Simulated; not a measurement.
# Monolayer of ZrS2, 3 atoms, biaxial strain +2.0 %

Wanted: energy and frontier levels of the defect-free cell (PBEsol, HSE06 and r²SCAN).

All numbers are computed with an electronic-structure code (PAW, plane waves).

**1. Starting point**

3 atoms (1 Zr, 2 S); a = 3.705 Å, b = 3.705 Å, c = 18.000 Å, α = 90.00°, β = 90.00°, γ = 120.00°.

Steps to follow: (2) PBEsol relaxation at a 9×9×1 mesh, on 1 × NVIDIA GB300 Max-Q with 8 threads of Arm Neoverse-V2; (3) HSE06 single point at a 6×6×1 mesh, on 1 × NVIDIA GB300 Max-Q with 8 threads of Arm Neoverse-V2; (4) r²SCAN single point at a 6×6×1 mesh, on 1 × NVIDIA GB300 Max-Q with 8 threads of Arm Neoverse-V2.

As a file:

```
CELL_PARAMETERS angstrom
3.70541 0.00000 0.00000
-1.85270 3.20898 0.00000
0.00000 0.00000 18.00000
ATOMIC_POSITIONS crystal
Zr 0.00000 0.00000 0.50000
S 0.33333 0.66667 0.58045
S 0.66667 0.33333 0.41955
```

**2. Relaxation of the positions (PBEsol)**

in.yaml reads:

```yaml
crystal:
  lattice:
    - [3.705409, 0.000000, 0.000000]
    - [-1.852704, 3.208978, 0.000000]
    - [0.000000, 0.000000, 18.000000]
  atoms:
    - { symbol: Zr, position: [0.000000, 0.000000, 0.500000] }
    - { symbol: S, position: [0.333333, 0.666667, 0.580453] }
    - { symbol: S, position: [0.666667, 0.333333, 0.419547] }
kpoints:
  mp_grid: { grid: [9, 9, 1] }
hamiltonian:
  xc: pbesol
scf:
  occupations: { method: fermi_dirac, width: 0.01 }
relax:
  f_tol: 0.03
  max_steps: 80
  escape_saddle: false
  adjacent_minimum: "off"
output:
  forces: true
  eigenvalues: true
  populations: true
```

Started as:

```
> dft run in.yaml --threads 8 --pin off --max-ram 76000MiB --runs-dir r --events-out ev --progress --plain --backend cuda --devices 0,
```

Only the run's report was kept, not its log:

```csv
item,value
plane waves,4189
k points,12
bands,16
electrons,24
SCF iterations of the last step,6
free energy (eV),-5903.0883
E at zero smearing (eV),-5903.0883
Fermi energy (eV),-1.626
largest force (eV/Å),0.021 on atom 2
```

Run time: 2.1 s. Hardware: 1 × NVIDIA GB300 Max-Q with 8 threads of Arm Neoverse-V2, shared host; peak host memory 1.5 GiB.

Recorded steps of the relaxation:

```csv
accepted step,energy change (eV),largest force component (eV/Å),SCF cycles
1,0.000,0.373,6
2,-0.013,0.021,6
```

Top filled level -2.268 eV, lowest empty level -0.973 eV: 1.29 eV apart at a 9×9×1 mesh.

The top filled level lies 6.51 eV and the lowest empty level 5.22 eV below the vacuum level.

**3. Single point with HSE06**

in.yaml reads:

```yaml
crystal:
  lattice:
    - [3.705409, 0.000000, 0.000000]
    - [-1.852704, 3.208978, 0.000000]
    - [0.000000, 0.000000, 18.000000]
  atoms:
    - { symbol: Zr, position: [0.000000, 0.000000, 0.500000] }
    - { symbol: S, position: [0.333333, 0.666667, 0.578371] }
    - { symbol: S, position: [0.666667, 0.333333, 0.421629] }
kpoints:
  mp_grid: { grid: [6, 6, 1] }
hamiltonian:
  xc: hse06
scf:
  occupations: { method: fermi_dirac, width: 0.01 }
output:
  forces: true
  eigenvalues: true
  populations: true
  eigenstates: { kpoints: [[0, 0, 0]], e_range: [-4.0, 4.0], localisation: true }
```

Started as:

```
> dft run in.yaml --threads 8 --pin off --max-ram 76000MiB --runs-dir r --events-out ev --progress --plain --backend cuda --devices 0,
```

The log of this run was not kept. Its report gave:

```csv
item,value
plane waves,4189
k points,7
bands,16
electrons,24
SCF iterations,14
outer exchange loops,2
free energy (eV),-5996.2974
E at zero smearing (eV),-5996.2974
Fermi energy (eV),-1.778
largest force (eV/Å),0.102 on atom 2
```

It took 4.3 s on 1 × NVIDIA GB300 Max-Q with 8 threads of Arm Neoverse-V2, shared host; peak host memory 2.2 GiB.

Top filled level -2.866 eV, lowest empty level -0.686 eV: 2.18 eV apart at a 6×6×1 mesh.

On these atoms HSE06 leaves forces up to 0.10 eV/Å (on S2), as they were relaxed at another level of theory (and may have been on other k points).

Planar mean of the electrostatic potential energy along c, from the vacuum level:

```json
{"z (Å)": "0.00", "v (eV)": "0.00"}
{"z (Å)": "0.29", "v (eV)": "0.00"}
{"z (Å)": "0.58", "v (eV)": "0.00"}
{"z (Å)": "0.86", "v (eV)": "0.00"}
{"z (Å)": "1.15", "v (eV)": "0.00"}
{"z (Å)": "1.58", "v (eV)": "0.00"}
{"z (Å)": "1.87", "v (eV)": "0.00"}
{"z (Å)": "2.16", "v (eV)": "0.00"}
{"z (Å)": "2.45", "v (eV)": "0.00"}
{"z (Å)": "2.74", "v (eV)": "0.00"}
{"z (Å)": "3.02", "v (eV)": "0.00"}
{"z (Å)": "3.31", "v (eV)": "0.00"}
{"z (Å)": "3.60", "v (eV)": "0.00"}
{"z (Å)": "3.89", "v (eV)": "0.00"}
{"z (Å)": "4.18", "v (eV)": "0.00"}
{"z (Å)": "4.61", "v (eV)": "0.00"}
{"z (Å)": "4.90", "v (eV)": "-0.01"}
{"z (Å)": "5.18", "v (eV)": "-0.02"}
{"z (Å)": "5.47", "v (eV)": "-0.04"}
{"z (Å)": "5.76", "v (eV)": "-0.11"}
{"z (Å)": "6.05", "v (eV)": "-0.29"}
{"z (Å)": "6.34", "v (eV)": "-0.73"}
{"z (Å)": "6.62", "v (eV)": "-1.85"}
{"z (Å)": "6.91", "v (eV)": "-4.71"}
{"z (Å)": "7.20", "v (eV)": "-8.53"}
{"z (Å)": "7.63", "v (eV)": "-11.29"}
{"z (Å)": "7.92", "v (eV)": "-12.22"}
{"z (Å)": "8.21", "v (eV)": "-12.62"}
{"z (Å)": "8.50", "v (eV)": "-15.08"}
{"z (Å)": "8.78", "v (eV)": "-18.60"}
{"z (Å)": "9.07", "v (eV)": "-19.51"}
{"z (Å)": "9.36", "v (eV)": "-17.00"}
{"z (Å)": "9.65", "v (eV)": "-13.46"}
{"z (Å)": "9.94", "v (eV)": "-12.40"}
{"z (Å)": "10.22", "v (eV)": "-11.83"}
{"z (Å)": "10.66", "v (eV)": "-9.78"}
{"z (Å)": "10.94", "v (eV)": "-6.75"}
{"z (Å)": "11.23", "v (eV)": "-2.98"}
{"z (Å)": "11.52", "v (eV)": "-1.17"}
{"z (Å)": "11.81", "v (eV)": "-0.46"}
{"z (Å)": "12.10", "v (eV)": "-0.18"}
{"z (Å)": "12.38", "v (eV)": "-0.07"}
{"z (Å)": "12.67", "v (eV)": "-0.03"}
{"z (Å)": "12.96", "v (eV)": "-0.01"}
{"z (Å)": "13.25", "v (eV)": "0.00"}
{"z (Å)": "13.68", "v (eV)": "0.00"}
{"z (Å)": "13.97", "v (eV)": "0.00"}
{"z (Å)": "14.26", "v (eV)": "0.00"}
{"z (Å)": "14.54", "v (eV)": "0.00"}
{"z (Å)": "14.83", "v (eV)": "0.00"}
{"z (Å)": "15.12", "v (eV)": "0.00"}
{"z (Å)": "15.41", "v (eV)": "0.00"}
{"z (Å)": "15.70", "v (eV)": "0.00"}
{"z (Å)": "15.98", "v (eV)": "0.00"}
{"z (Å)": "16.27", "v (eV)": "0.00"}
{"z (Å)": "16.70", "v (eV)": "0.00"}
{"z (Å)": "16.99", "v (eV)": "0.00"}
{"z (Å)": "17.28", "v (eV)": "0.00"}
{"z (Å)": "17.57", "v (eV)": "0.00"}
{"z (Å)": "17.86", "v (eV)": "0.00"}
```

The top filled level lies 7.16 eV and the lowest empty level 4.98 eV below the vacuum level.

**4. Single point with r²SCAN**

Changes to in.yaml since step 3:

```diff
@@ -12,3 +12,3 @@
 hamiltonian:
-  xc: hse06
+  xc: r2scan
 scf:
```

Started as:

```
> dft run in.yaml --threads 8 --pin off --max-ram 76000MiB --runs-dir r --events-out ev --progress --plain --backend cuda --devices 0,
```

Only the run's report was kept, not its log:

```csv
item,value
plane waves,5465
k points,7
bands,16
electrons,24
SCF iterations,7
free energy (eV),-6011.9833
E at zero smearing (eV),-6011.9833
Fermi energy (eV),-1.709
largest force (eV/Å),0.208 on atom 2
```

Wall time 1.7 s (1 × NVIDIA GB300 Max-Q with 8 threads of Arm Neoverse-V2, shared host); peak host memory 2 GiB.

Top filled level -2.547 eV, lowest empty level -0.867 eV: 1.68 eV apart at a 6×6×1 mesh.

The largest force by r²SCAN is 0.21 eV/Å, on S2: the geometry is not this level's minimum.

The top filled level lies 6.84 eV and the lowest empty level 5.16 eV below the vacuum level.

**5. Results**

| level | time | k points | top filled to lowest empty (eV) | top filled below vacuum (eV) | energy (eV/atom) |
| --- | --- | --- | --- | --- | --- |
| PBEsol, relaxation | 2.1 s (GPU) | 9×9×1 | 1.29 | 6.51 | -1967.6961 |
| HSE06 | 4.3 s (GPU) | 6×6×1 | 2.18 | 7.16 | -1998.7658 |
| r²SCAN | 1.7 s (GPU) | 6×6×1 | 1.68 | 6.84 | -2003.9944 |

```
     quantity                             value
   relaxation  2 recorded steps, 0.01 eV gained
largest shift      0.04 Å (S2 and others alike)
```

**In words.** Relaxation gains 0.01 eV, with shifts up to 0.04 Å (S2 and others alike). At the same k points, r²SCAN gives a spacing 0.50 eV smaller than the 2.18 eV of HSE06. The relaxation ran on other k points, so part of any difference from the later rows can come from the mesh.
